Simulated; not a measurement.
# ZnF2: the cost of one run

Method: DFT r2SCAN, scalar-relativistic, plane waves, PAW.

### 1 The structure to begin with

It takes space group Pbcn (No. 60, orthorhombic). The conventional cell has a = 4.681 Å, b = 5.656 Å, c = 5.143 Å, α = 90.00°, β = 90.00°, γ = 90.00°. Zn (site symmetry 2) has 6 F at 1.99 to 2.08 Å as nearest neighbours. F (site symmetry 1) is surrounded by 3 Zn at 1.99 to 2.08 Å.

Structure file:

```cif
data_structure
_symmetry_space_group_name_H-M 'P 1'
_symmetry_Int_Tables_number 1
_cell_length_a 4.6813
_cell_length_b 5.6562
_cell_length_c 5.1429
_cell_angle_alpha 90.000
_cell_angle_beta 90.000
_cell_angle_gamma 90.000
_cell_volume 136.18
loop_
_atom_site_label
_atom_site_type_symbol
_atom_site_fract_x
_atom_site_fract_y
_atom_site_fract_z
_atom_site_occupancy
Zn1 Zn 0.50000 0.66263 0.75000 1
Zn2 Zn 0.00000 0.83737 0.25000 1
Zn3 Zn 0.50000 0.33737 0.25000 1
Zn4 Zn 0.00000 0.16263 0.75000 1
F1 F 0.73148 0.61147 0.08059 1
F2 F 0.23148 0.88853 0.91941 1
F3 F 0.76852 0.88853 0.58059 1
F4 F 0.26852 0.61147 0.41941 1
F5 F 0.73148 0.38853 0.58059 1
F6 F 0.23148 0.11147 0.41941 1
F7 F 0.76852 0.11147 0.08059 1
F8 F 0.26852 0.38853 0.91941 1
```

The structure rests on an entry of the Materials Project (structure only); cell or positions may have been set otherwise for this series.

### 2 Cell and atoms relaxed at 0 GPa

input.yaml

```yaml
crystal:
  lattice:
    - [4.68134707, 0.0, 0.0]
    - [0.0, 5.65624053, 0.0]
    - [0.0, 0.0, 5.14288616]
  atoms:
    - { symbol: Zn, position: [0.5, 0.66262799, 0.75] }
    - { symbol: Zn, position: [0.0, 0.83737201, 0.25] }
    - { symbol: Zn, position: [0.5, 0.33737201, 0.25] }
    - { symbol: Zn, position: [0.0, 0.16262799, 0.75] }
    - { symbol: F, position: [0.73148075, 0.61147038, 0.08058668] }
    - { symbol: F, position: [0.23148075, 0.88852962, 0.91941332] }
    - { symbol: F, position: [0.76851925, 0.88852962, 0.58058668] }
    - { symbol: F, position: [0.26851925, 0.61147038, 0.41941332] }
    - { symbol: F, position: [0.73148075, 0.38852962, 0.58058668] }
    - { symbol: F, position: [0.23148075, 0.11147038, 0.41941332] }
    - { symbol: F, position: [0.76851925, 0.11147038, 0.08058668] }
    - { symbol: F, position: [0.26851925, 0.38852962, 0.91941332] }
scf:
  occupations: { method: fixed }
output:
  forces: true
  stress: true
  eigenvalues: true
  write_density: true
  write_potential: true
  elf: true
  volumetric_format: npy
hamiltonian:
  xc: r2scan
basis:
  ecutwfc: 560
kpoints:
  mp_grid: { grid: [6, 5, 5] }
relax:
  f_tol: 0.003
  max_steps: 60
  cell: { stress_tol: 0.03, p_target: 0 }
```

On the command line:

```bash
$ dft run input.yaml --threads 3 --pin off --max-ram 8192MiB --backend cpu --events-out ev --progress --plain --runs-dir out
```

What time and memory should one allow on 3 threads of Arm Neoverse V1, shared host?

About 1.9 min, with a peak of 1 GiB.
